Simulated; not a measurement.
# Mg3Re: structure types compared, part 3 of 4

Aim: relax 2 candidate structures of Mg3Re by the same steps and rank them by energy.

DFT PBE, scalar-relativistic, plane waves, PAW. The steps go on from the part before.

## (9) Coarse relaxation (candidate B)

Contents of input.yaml:

```yaml
crystal:
  lattice:
    - [5.8984392496, 0.0, 0.0]
    - [-2.9492196248, 5.1081982328, 0.0]
    - [0.0, 0.0, 4.7344075816]
  atoms:
    - { symbol: Mg, position: [0.833, 0.666, 0.25] }
    - { symbol: Mg, position: [0.167, 0.833, 0.75] }
    - { symbol: Mg, position: [0.334, 0.167, 0.25] }
    - { symbol: Mg, position: [0.167, 0.334, 0.75] }
    - { symbol: Mg, position: [0.833, 0.167, 0.25] }
    - { symbol: Mg, position: [0.666, 0.833, 0.75] }
    - { symbol: Re, position: [0.3333333333, 0.6666666667, 0.25] }
    - { symbol: Re, position: [0.6666666667, 0.3333333333, 0.75] }
basis:
  ecutwfc: 420
kpoints:
  mp_grid: { grid: [3, 3, 4] }
hamiltonian:
  xc: pbe
scf:
  occupations: { method: gaussian, width: 0.1 }
  lower_state_search: "off"
output:
  forces: true
  stress: true
  eigenvalues: true
relax:
  adjacent_minimum: "off"
  f_tol: 0.04
  max_steps: 70
  cell: { stress_tol: 0.4 }
```

The run is started by

```console
dft run input.yaml --threads 1 --pin off --max-ram 2560MiB --backend cpu --events-out ev --progress --plain --runs-dir out
```

Output:

```text
Warning: RAYON_NUM_THREADS=1 ignored (pool sized by the plan → 1); use --threads N
Engine: dft, aarch64-unknown-linux-gnu
Pseudopotentials: kind: paw
Pseudopotential: Mg, paw, valence charge 10, recommended cutoff 420 eV (normal), Mg.paw
Pseudopotential: Re, paw, valence charge 15, recommended cutoff 420 eV (normal), Re.paw
Functional definition: PBE
  parameter kappa = 0.804
  parameter beta = 0.06672455060314922
  exchange = pbe_x(kappa = kappa, mu = beta*pi^2/3)
  correlation = pbe_c(beta = beta)
Crystal: 8 atoms, lattice volume = 142.650 Å³
Basis set: ecut = 420 eV, 2763 PW (Γ), exchange–correlation on 80×80×64 points (8 copies of the dense FFT grid, shifted against one another)
Bands: 54, of which v1, the nominal top of the filled ones, is band 45 counted from 1 (44 counted from 0)
Symmetry: 24 space group operations
Space group: P63/mmc (ITA 194), of the structure as read, at distance tolerance 5.2e-5 Å
k-points: 9 of 36
Non-local potential: Mg, projectors of the file, l = 0: 3, l = 1: 2, l = 2: 1
Non-local potential: Re, projectors of the file, l = 0: 3, l = 1: 2, l = 2: 2, l = 3: 1
PAW form: soft (Blöchl's): semilocal exchange-correlation on the pseudo side does not see the compensation charge
PAW one-centre angular grid: Mg, 110 points (default); XC on 64 Gauss nodes
PAW one-centre angular grid: Re, 590 points (default); XC on 64 Gauss nodes
Initial density: superposition of atomic densities (neutral atoms: chi_scale 0, normalization atom), corrected by the library's trained network
Initial wavefunctions: pseudopotential atomic-orbital guess
Functional: x = pbe(κ = 0.804, μ = 0.2195149727645171), c = pbe(β = 0.06672455060314922)
SCF iter   1: F=—  HF=-33275.323917 eV  |F-HF|=—  |Δ(HF+E_count)|=         —  Δρ=5.61e-3  dr2=8.05e-2  ethr=1.77e-3  ⟨swp⟩=7.9  Hψ=1771  notcnv=0
preconditioner: auto → Kerker (q_TF=auto, 2.527 Å⁻¹)  [metal: Δε(μ)=0.030 eV  Ē_g=4.740 eV  σ=0.100 eV  W_gap=0.17  n_scr=44 (ndim 8)  ℏωp=15.9 eV  f_vac=0.000  D(μ)=7.44/eV (n_scr^D=70)]
SCF iter   2: F=—  HF=-33275.316808 eV  |F-HF|=—  |Δ(HF+E_count)|=   7.11e-3  Δρ=2.93e-3  dr2=2.08e-2  ethr=8.95e-5  ⟨swp⟩=1.4  Hψ=573  notcnv=0
SCF iter   3: F=—  HF=-33275.314305 eV  |F-HF|=—  |Δ(HF+E_count)|=   2.50e-3  Δρ=5.46e-4  dr2=6.75e-4  ethr=2.31e-5  ⟨swp⟩=2.0  Hψ=562  notcnv=0
SCF iter   4: F=—  HF=-33275.314197 eV  |F-HF|=—  |Δ(HF+E_count)|=   1.08e-4  Δρ=1.37e-4  dr2=4.37e-5  ethr=7.50e-7  ⟨swp⟩=1.9  Hψ=506  notcnv=0
SCF iter   5: F=—  HF=-33275.314457 eV  |F-HF|=—  |Δ(HF+E_count)|=   2.60e-4  Δρ=3.20e-5  dr2=1.75e-6  ethr=4.85e-8  ⟨swp⟩=2.0  Hψ=576  notcnv=0
SCF iter   6: F=—  HF=-33275.314457 eV  |F-HF|=—  |Δ(HF+E_count)|=   2.73e-7  Δρ=1.16e-5  dr2=3.61e-7  ethr=1.94e-9  ⟨swp⟩=2.0  Hψ=850  notcnv=0
SCF iter   7: F=-33275.314457 eV  HF=-33275.314457 eV  |F-HF|=2.07e-9  |Δ(HF+E_count)|=   3.23e-8  Δρ=2.39e-6  dr2=6.50e-9  ethr=1.11e-10  ⟨swp⟩=8.6  Hψ=1765  notcnv=0
SCF 1 converged in 7 iterations: F = -33275.314457 eV  dr2 = 6.50e-9
relax step   1: F+E_penalty+E_count = -33275.31445661 eV  Δ(F+E_penalty+E_count) = +0.000e0 eV  max|allowed force component| = 8.854e-1 eV/Å  Δτ_max = 0.0000 Å  P = +0.215 GPa  Ω = 142.650 Å³  (7 SCF iters, dr2 threshold 1.00e-7 eV, accepted)
Crystal: 8 atoms, lattice volume = 143.292 Å³
Basis set: ecut = 420 eV, 2789 PW (Γ), exchange–correlation on 80×80×64 points (8 copies of the dense FFT grid, shifted against one another)
Initial density: handed on by an earlier stage of this run
Initial wavefunctions: those handed on with the density
iter 1 solved again at ethr=1.67e-3 eV; its pass at ethr=3.10e-3 eV (dr2=1.51e0 eV) is discarded
SCF iter   1: F=—  HF=-33275.204833 eV  |F-HF|=—  |Δ(HF+E_count)|=         —  Δρ=1.70e-2  dr2=1.50e0  ethr=1.67e-3  ⟨swp⟩=1.0  Hψ=2522  notcnv=0
preconditioner: auto → Resta (q_TF=auto, 2.525 Å⁻¹)  ε∞=11.3  [insulator: Δε(μ)=0.125 eV  Ē_g=4.935 eV  σ=0.100 eV  W_gap=0.59  n_scr=44 (ndim 8)  ℏωp=15.8 eV  f_vac=0.000  D(μ)=3.85/eV (n_scr^D=26)  ε∞_Penn≈11.3]
SCF iter   2: F=—  HF=-33275.001875 eV  |F-HF|=—  |Δ(HF+E_count)|=   2.03e-1  Δρ=8.75e-3  dr2=4.50e-1  ethr=1.66e-3  ⟨swp⟩=2.0  Hψ=592  notcnv=0  defer=1
preconditioner: auto → Kerker (q_TF=auto, 2.525 Å⁻¹)  [metal: Δε(μ)=0.101 eV  Ē_g=4.899 eV  σ=0.100 eV  W_gap=0.50  n_scr=44 (ndim 8)  ℏωp=15.8 eV  f_vac=0.000  D(μ)=4.20/eV (n_scr^D=26)]
SCF iter   3: F=—  HF=-33274.908991 eV  |F-HF|=—  |Δ(HF+E_count)|=   9.29e-2  Δρ=1.27e-3  dr2=6.42e-3  ethr=5.00e-4  ⟨swp⟩=2.0  Hψ=647  notcnv=0  defer=10
SCF iter   4: F=—  HF=-33274.906926 eV  |F-HF|=—  |Δ(HF+E_count)|=   2.06e-3  Δρ=3.18e-4  dr2=3.03e-4  ethr=7.14e-6  ⟨swp⟩=2.0  Hψ=608  notcnv=0  defer=10
SCF iter   5: F=—  HF=-33274.907047 eV  |F-HF|=—  |Δ(HF+E_count)|=   1.21e-4  Δρ=1.05e-4  dr2=1.97e-5  ethr=3.37e-7  ⟨swp⟩=3.0  Hψ=847  notcnv=0  defer=10
SCF iter   6: F=—  HF=-33274.907044 eV  |F-HF|=—  |Δ(HF+E_count)|=   3.05e-6  Δρ=3.36e-5  dr2=2.13e-6  ethr=2.18e-8  ⟨swp⟩=2.0  Hψ=786  notcnv=0  defer=10
SCF iter   7: F=-33274.907043 eV  HF=-33274.907043 eV  |F-HF|=1.11e-7  |Δ(HF+E_count)|=   5.81e-7  Δρ=1.22e-5  dr2=2.61e-7  ethr=8.89e-10  ⟨swp⟩=8.1  Hψ=1866  notcnv=0
SCF 2 converged in 7 iterations: F = -33274.907043 eV  dr2 = 2.61e-7
relax step   2: F+E_penalty+E_count = -33274.90704283 eV  Δ(F+E_penalty+E_count) = +4.074e-1 eV  max|allowed force component| = 1.728e0 eV/Å  Δτ_max = 0.1885 Å  P = +2.773 GPa  Ω = 143.292 Å³  energy of the carried Pulay correction = -1.163e-4 eV  (7 SCF iters, dr2 threshold 8.00e-7 eV, rejected (line search))
Crystal: 8 atoms, lattice volume = 144.437 Å³
Basis set: ecut = 420 eV, 2801 PW (Γ), exchange–correlation on 80×80×64 points (8 copies of the dense FFT grid, shifted against one another)
iter 1 solved again at ethr=9.07e-4 eV; its pass at ethr=3.10e-3 eV (dr2=8.16e-1 eV) is discarded
SCF iter   1: F=—  HF=-33275.669154 eV  |F-HF|=—  |Δ(HF+E_count)|=         —  Δρ=1.21e-2  dr2=8.22e-1  ethr=9.07e-4  ⟨swp⟩=1.0  Hψ=2425  notcnv=0
preconditioner: auto → Kerker (q_TF=auto, 2.521 Å⁻¹)  [metal: Δε(μ)=0.013 eV  Ē_g=4.694 eV  σ=0.100 eV  W_gap=0.07  n_scr=44 (ndim 8)  ℏωp=15.8 eV  f_vac=0.000  D(μ)=6.65/eV (n_scr^D=58)]
SCF iter   2: F=—  HF=-33275.580416 eV  |F-HF|=—  |Δ(HF+E_count)|=   8.87e-2  Δρ=6.60e-3  dr2=2.78e-1  ethr=9.07e-4  ⟨swp⟩=2.0  Hψ=516  notcnv=0
SCF iter   3: F=—  HF=-33275.529163 eV  |F-HF|=—  |Δ(HF+E_count)|=   5.13e-2  Δρ=1.28e-3  dr2=7.45e-3  ethr=3.09e-4  ⟨swp⟩=2.0  Hψ=643  notcnv=0
SCF iter   4: F=—  HF=-33275.526824 eV  |F-HF|=—  |Δ(HF+E_count)|=   2.34e-3  Δρ=2.63e-4  dr2=1.17e-4  ethr=8.28e-6  ⟨swp⟩=2.0  Hψ=610  notcnv=0
SCF iter   5: F=—  HF=-33275.526816 eV  |F-HF|=—  |Δ(HF+E_count)|=   7.97e-6  Δρ=8.55e-5  dr2=1.25e-5  ethr=1.30e-7  ⟨swp⟩=2.0  Hψ=858  notcnv=0
SCF iter   6: F=—  HF=-33275.527122 eV  |F-HF|=—  |Δ(HF+E_count)|=   3.05e-4  Δρ=2.53e-5  dr2=1.50e-6  ethr=1.39e-8  ⟨swp⟩=2.0  Hψ=815  notcnv=0
SCF iter   7: F=—  HF=-33275.527124 eV  |F-HF|=—  |Δ(HF+E_count)|=   2.46e-6  Δρ=7.62e-6  dr2=8.52e-8  ethr=1.66e-9  ⟨swp⟩=2.0  Hψ=584  notcnv=0
SCF iter   8: F=-33275.527124 eV  HF=-33275.527124 eV  |F-HF|=1.58e-9  |Δ(HF+E_count)|=   6.95e-9  Δρ=1.63e-6  dr2=4.49e-9  ethr=5.69e-12  ⟨swp⟩=5.1  Hψ=1894  notcnv=0
SCF 3 converged in 8 iterations: F = -33275.527124 eV  dr2 = 4.49e-9
relax step   3: F+E_penalty+E_count = -33275.52712412 eV  Δ(F+E_penalty+E_count) = -2.127e-1 eV  max|allowed force component| = 1.035e-1 eV/Å  Δτ_max = 0.0667 Å  P = -0.377 GPa  Ω = 144.437 Å³  energy of the carried Pulay correction = -3.223e-4 eV  (8 SCF iters, accepted)
Crystal: 8 atoms, lattice volume = 143.624 Å³
iter 1 solved again at ethr=4.61e-6 eV; its pass at ethr=3.10e-3 eV (dr2=4.15e-3 eV) is discarded
SCF iter   1: F=—  HF=-33275.530745 eV  |F-HF|=—  |Δ(HF+E_count)|=         —  Δρ=7.71e-4  dr2=3.75e-3  ethr=4.61e-6  ⟨swp⟩=2.0  Hψ=1732  notcnv=0
preconditioner: auto → Resta (q_TF=auto, 2.524 Å⁻¹)  ε∞=12.0  [insulator: Δε(μ)=0.105 eV  Ē_g=4.769 eV  σ=0.100 eV  W_gap=0.54  n_scr=44 (ndim 8)  ℏωp=15.8 eV  f_vac=0.000  D(μ)=4.89/eV (n_scr^D=32)  ε∞_Penn≈12.0]
SCF iter   2: F=—  HF=-33275.530247 eV  |F-HF|=—  |Δ(HF+E_count)|=   4.98e-4  Δρ=4.08e-4  dr2=1.13e-3  ethr=4.17e-6  ⟨swp⟩=1.0  Hψ=486  notcnv=0
SCF iter   3: F=—  HF=-33275.530012 eV  |F-HF|=—  |Δ(HF+E_count)|=   2.35e-4  Δρ=5.78e-5  dr2=7.66e-6  ethr=1.26e-6  ⟨swp⟩=2.0  Hψ=574  notcnv=0
SCF iter   4: F=—  HF=-33275.530329 eV  |F-HF|=—  |Δ(HF+E_count)|=   3.18e-4  Δρ=9.85e-6  dr2=1.35e-7  ethr=7.78e-10  ⟨swp⟩=4.8  Hψ=2102  notcnv=0
iter 5 did not close the SCF: its close was put off for the readings that it lacked (scf_convergence_deferred on its scf_iter line)
SCF iter   5: F=-33275.530329 eV  HF=-33275.530329 eV  |F-HF|=7.66e-9  |Δ(HF+E_count)|=   8.85e-9  Δρ=2.91e-6  dr2=1.34e-8  ethr=1.50e-10  ⟨swp⟩=2.2  Hψ=782  notcnv=0
SCF iter   6: F=-33275.530329 eV  HF=-33275.530329 eV  |F-HF|=2.55e-10  |Δ(HF+E_count)|=   1.30e-9  Δρ=8.04e-7  dr2=5.40e-10  ethr=1.49e-11  ⟨swp⟩=1.1  Hψ=1385  notcnv=0
SCF 4 converged in 6 iterations: F = -33275.530329 eV  dr2 = 5.40e-10
relax step   4: F+E_penalty+E_count = -33275.53032922 eV  Δ(F+E_penalty+E_count) = -3.205e-3 eV  max|allowed force component| = 1.433e-2 eV/Å  Δτ_max = 0.0083 Å  P = +0.173 GPa  Ω = 143.624 Å³  energy of the carried Pulay correction = -1.762e-4 eV  (6 SCF iters, dr2 threshold 7.00e-7 eV, accepted)
Basis set: ecut = 420 eV, 2801 PW (Γ), exchange–correlation on 80×80×72 points (8 copies of the dense FFT grid, shifted against one another)
Initial wavefunctions: pseudopotential atomic-orbital guess (no wavefunctions were taken with the density)
iter 1 solved again at ethr=1.78e-8 eV; its pass at ethr=3.10e-3 eV (dr2=1.61e-5 eV) is discarded
SCF iter   1: F=—  HF=-33275.530469 eV  |F-HF|=—  |Δ(HF+E_count)|=         —  Δρ=3.71e-5  dr2=1.16e-7  ethr=1.78e-8  ⟨swp⟩=4.0  Hψ=2932  notcnv=0
preconditioner: auto → Resta (q_TF=auto, 2.524 Å⁻¹)  ε∞=12.0  [insulator: Δε(μ)=0.098 eV  Ē_g=4.765 eV  σ=0.100 eV  W_gap=0.51  n_scr=44 (ndim 8)  ℏωp=15.8 eV  f_vac=0.000  D(μ)=5.04/eV (n_scr^D=44)  ε∞_Penn≈12.0]
SCF iter   2: F=—  HF=-33275.530469 eV  |F-HF|=—  |Δ(HF+E_count)|=   5.51e-7  Δρ=1.88e-5  dr2=2.74e-8  ethr=1.29e-10  ⟨swp⟩=2.0  Hψ=895  notcnv=0
iter 3 did not close the SCF: its close was put off for the readings that it lacked (scf_convergence_deferred on its scf_iter line)
SCF iter   3: F=-33275.530471 eV  HF=-33275.530471 eV  |F-HF|=5.52e-9  |Δ(HF+E_count)|=   1.17e-6  Δρ=1.51e-6  dr2=5.97e-10  ethr=3.04e-11  ⟨swp⟩=2.0  Hψ=880  notcnv=0
iter 4 did not close the SCF: its close was put off for the readings that it lacked (scf_convergence_deferred on its scf_iter line)
SCF iter   4: F=-33275.530471 eV  HF=-33275.530471 eV  |F-HF|=1.46e-11  |Δ(HF+E_count)|=   5.76e-9  Δρ=2.36e-7  dr2=5.97e-11  ethr=1.00e-12  ⟨swp⟩=1.9  Hψ=501  notcnv=0
iter 5 did not close the SCF: its close was put off for the readings that it lacked (scf_convergence_deferred on its scf_iter line)
SCF iter   5: F=-33275.530471 eV  HF=-33275.530471 eV  |F-HF|=0.00e0  |Δ(HF+E_count)|=  1.46e-11  Δρ=5.55e-8  dr2=5.91e-12  ethr=1.00e-12  ⟨swp⟩=1.0  Hψ=486  notcnv=0
iter 6 did not close the SCF: its close was put off for the readings that it lacked (scf_convergence_deferred on its scf_iter line)
SCF iter   6: F=-33275.530471 eV  HF=-33275.530471 eV  |F-HF|=0.00e0  |Δ(HF+E_count)|=  7.28e-12  Δρ=1.62e-8  dr2=5.23e-13  ethr=1.00e-12  ⟨swp⟩=1.0  Hψ=486  notcnv=0
SCF iter   7: F=-33275.530471 eV  HF=-33275.530471 eV  |F-HF|=7.28e-12  |Δ(HF+E_count)|=    0.00e0  Δρ=3.83e-9  dr2=3.37e-14  ethr=1.00e-12  ⟨swp⟩=1.0  Hψ=1008  notcnv=0
SCF 5 converged in 7 iterations: F = -33275.530471 eV  dr2 = 3.37e-14
relax step   5: F+E_penalty+E_count = -33275.53047051 eV  Δ(F+E_penalty+E_count) = -1.413e-4 eV  max|allowed force component| = 1.433e-2 eV/Å  Δτ_max = 0.0000 Å  P = +0.173 GPa  Ω = 143.624 Å³  stress off target by 1.96e-1 GPa  SCF on the basis re-selected at this cell (its energy is not comparable with the rows above)  (7 SCF iters)
basis re-selected at this cell: Δ(F+E_penalty+E_count) = -1.413e-4 eV, ΔP = -0.000 GPa vs the last step (what re-selecting the basis moved, of the pressure what is left beyond the Pulay correction that the steps carried, after the strain that the cell walked since its last selection, with what the two solves' SCF thresholds leave and, on support functions, any second-order correction that the steps lacked; it is no measure of the basis error at this ecutwfc). The dense FFT grid was sized anew with the basis: this SCF ran on 40×40×36 points, the steps before it on 40×40×32, so part of this shift can come from that change (see relax.cell in the input reference). This SCF's stress stands 1.96e-1 GPa from its target on what of the cell is left free (relax.cell.stress_tol is 4.00e-1 GPa) and its largest allowed force component is 1.43e-2 eV/Å (relax.f_tol is 4.00e-2 eV/Å): within both
SCF converged after 7 iterations
Free energy (F): -33275.530471 eV
Harris-Foulkes:  -33275.530471 eV  (|F-HF|=7.28e-12)
Internal energy: -33275.505278 eV  (E = F + TS)
E sigma→0 (E₀):  -33275.517874 eV
Entropy (-TS):   -0.025192 eV (-3.149 meV/atom)
Fermi energy:    10.057409 eV
--- Per-component energies (eV) ---
  E_band       = -2358.929597
  E_kinetic    = 1528.703427
  E_local      = -11293.237520  (includes V_loc(G=0)·N_el)
  E_nonlocal   = 679.709887
  E_hartree    = 3999.965359
  E_xc         = -976.794219
  E_vxc        = -826.424289  (∫ρ·V_xc dr)
  E_paw        = -19070.240387  (= ΣΔE_a)
  E_vpaw       = -447.611639  (= ΣTr[D̂ρ^β])
  E_aug_tail   = -0.000169  (compensation charges beyond the density's cutoff)
  E_ewald      = -8143.611656
  E_smearing   = -0.025192  (= −TS)
  E_closure    = 0.000000  (closes the sum)
  Σ components = -33275.530471   (vs F -33275.530471, Δ=0.00e0)
--- Forces (eV/Å), atoms counted from 1 ---
  atom   1  Mg    -0.00000000     0.01432824     0.00000000
  atom   2  Mg    -0.01240862     0.00716412    -0.00000000
  atom   3  Mg    -0.01240862    -0.00716412    -0.00000000
  atom   4  Mg     0.00000000    -0.01432824    -0.00000000
  atom   5  Mg     0.01240862    -0.00716412     0.00000000
  atom   6  Mg     0.01240862     0.00716412     0.00000000
  atom   7  Re     0.00000000     0.00000000    -0.00000000
  atom   8  Re     0.00000000    -0.00000000     0.00000000
  max |Σ_I F_I| component: 5.20e-18 eV/Å
--- Stress (GPa, compression-positive) ---
        0.196218       0.000000       0.000000
        0.000000       0.196218       0.000000
        0.000000       0.000000       0.127929
  P = ⅓ Tr σ = 0.1735 GPa (1.735 kbar)
--- Band table (eV; the first three rows and the last of 9) ---
  k-point 0: bands = ["-68.9489", "-68.9487", "-64.8554", "-64.8502", "-64.8484", "-64.8484", "-64.8459", "-64.8459", "-31.6846", "-31.6735", "-31.6331", "-31.6321", "-31.6321", "-31.6295", "-31.6295", "-31.6042", "-31.6042", "-31.5881", "-31.5881", "-31.5839", "-31.5824", "-31.5824", "-31.5769", "-31.5769", "-31.5679", "-31.5508", "-30.8552", "-30.8552", "-30.8544", "-30.8544", "-30.8282", "-30.8271", "2.4855", "6.7667", "7.4563", "7.4563", "7.6524", "8.0595", "8.0595", "8.6579", "8.7253", "8.7253", "9.1159", "9.7096", "9.7096", "10.1496", "10.2088", "10.2088", "12.0224", "12.0224", "13.8221", "14.4179", "15.0564", "15.5165"]
  k-point 1: bands = ["-68.9489", "-68.9487", "-64.8547", "-64.8510", "-64.8480", "-64.8480", "-64.8462", "-64.8462", "-31.6860", "-31.6776", "-31.6327", "-31.6327", "-31.6326", "-31.6326", "-31.6220", "-31.6046", "-31.6046", "-31.5935", "-31.5935", "-31.5863", "-31.5810", "-31.5810", "-31.5705", "-31.5705", "-31.5654", "-31.5533", "-30.8542", "-30.8542", "-30.8536", "-30.8536", "-30.8300", "-30.8296", "2.9418", "6.1379", "7.5281", "7.5281", "7.7486", "7.8655", "7.8655", "8.1054", "8.8191", "8.8191", "9.9228", "9.9228", "10.1779", "10.1779", "10.2449", "10.5911", "11.7635", "11.7635", "11.8585", "12.4588", "14.8884", "14.9899"]
  k-point 2: bands = ["-68.9488", "-68.9488", "-64.8528", "-64.8528", "-64.8471", "-64.8471", "-64.8471", "-64.8471", "-31.6844", "-31.6844", "-31.6342", "-31.6342", "-31.6342", "-31.6342", "-31.6023", "-31.6023", "-31.6023", "-31.6023", "-31.5999", "-31.5999", "-31.5718", "-31.5718", "-31.5718", "-31.5718", "-31.5593", "-31.5593", "-30.8530", "-30.8530", "-30.8530", "-30.8530", "-30.8320", "-30.8320", "4.2470", "4.2470", "7.6496", "7.6496", "7.6496", "7.6496", "9.1646", "9.1646", "9.2799", "9.2799", "9.2799", "9.2799", "9.5698", "9.5698", "11.0498", "11.0498", "11.0498", "11.0498", "11.0500", "11.0500", "14.9867", "14.9867"]
  k-point 8: bands = ["-68.9488", "-68.9488", "-64.8515", "-64.8515", "-64.8484", "-64.8484", "-64.8471", "-64.8471", "-31.6687", "-31.6687", "-31.6428", "-31.6428", "-31.6246", "-31.6246", "-31.6076", "-31.6076", "-31.6027", "-31.6027", "-31.5966", "-31.5966", "-31.5751", "-31.5751", "-31.5724", "-31.5724", "-31.5600", "-31.5600", "-30.8589", "-30.8589", "-30.8582", "-30.8582", "-30.8317", "-30.8317", "5.7065", "5.7065", "6.0909", "6.0909", "6.4470", "6.4470", "8.5724", "8.5724", "9.0627", "9.0627", "9.3992", "9.3992", "9.7932", "9.7932", "10.6414", "10.6414", "12.5860", "12.5860", "13.6036", "13.6036", "14.4385", "14.4385"]
--- Relaxed structure (4 steps of the walk, 3 accepted, 1 SCFs on fresh bases) ---
  F+E_penalty+E_count = -33275.53047051 eV   max|allowed force component| = 1.433e-2 eV/Å   (the final SCF, on the basis selected at the relaxed cell)
  cell:  # Å, volume = 143.6239 Å³
    - [5.883161701224155, 0.0, -5.072992452707067e-34]
    - [-2.9415808506120773, 5.094967487831792, 2.6016033638650207e-36]
    - [-4.653553333733023e-34, -2.3267766668665116e-34, 4.791534763592882]
  atoms:
    - { symbol: Mg, position: [0.8256581256901308, 0.6513162513802615, 0.25000000000000006] }
    - { symbol: Mg, position: [0.17434187430986942, 0.8256581256901309, 0.7500000000000001] }
    - { symbol: Mg, position: [0.3486837486197388, 0.17434187430986936, 0.25000000000000006] }
    - { symbol: Mg, position: [0.17434187430986936, 0.3486837486197387, 0.7500000000000001] }
    - { symbol: Mg, position: [0.825658125690131, 0.17434187430986936, 0.25000000000000006] }
    - { symbol: Mg, position: [0.6513162513802615, 0.8256581256901309, 0.7500000000000001] }
    - { symbol: Re, position: [0.33333333333333337, 0.6666666666666669, 0.25000000000000006] }
    - { symbol: Re, position: [0.6666666666666667, 0.33333333333333337, 0.7500000000000001] }
```

Run time: 20 s. Hardware: 1 thread of Arm Neoverse V2, shared host; peak memory 0.4 GiB.

The steps of the relaxation:

| step | E - E(step 1) (eV/cell) | largest force component (eV/Å) | pressure (GPa) | volume (Å³) |
| --- | --- | --- | --- | --- |
| 1 | 0.0000 | 0.8854 | 0.22 | 142.65 |
| 2 | 0.4074 | 1.7277 | 2.77 | 143.29 |
| 3 | -0.2127 | 0.1035 | -0.38 | 144.44 |
| 4 | -0.2159 | 0.0143 | 0.17 | 143.62 |
| 5 | -0.2160 | 0.0143 | 0.17 | 143.62 |

Step 1 is the start. Step 5 repeats the geometry before it on a plane-wave basis chosen anew for that cell, so its energy need not be comparable with the rows above. Step 2 was tried and not accepted.

|  | before | after | change |
| --- | --- | --- | --- |
| a (Å) | 5.898 | 5.883 | -0.3 % |
| b (Å) | 5.898 | 5.883 | -0.3 % |
| c (Å) | 4.734 | 4.792 | +1.2 % |
| volume (Å³/atom) | 17.83 | 17.95 | +0.7 % |
| shortest distance (Å) | 2.914 | 2.806 | -3.7 % |
| space group (0.01 Å) | P6_3/mmc | P6_3/mmc | same |

Forces and stress were held to the start's 24 operations: a distortion of lower symmetry was not tested.

[end of part 3 of 4]
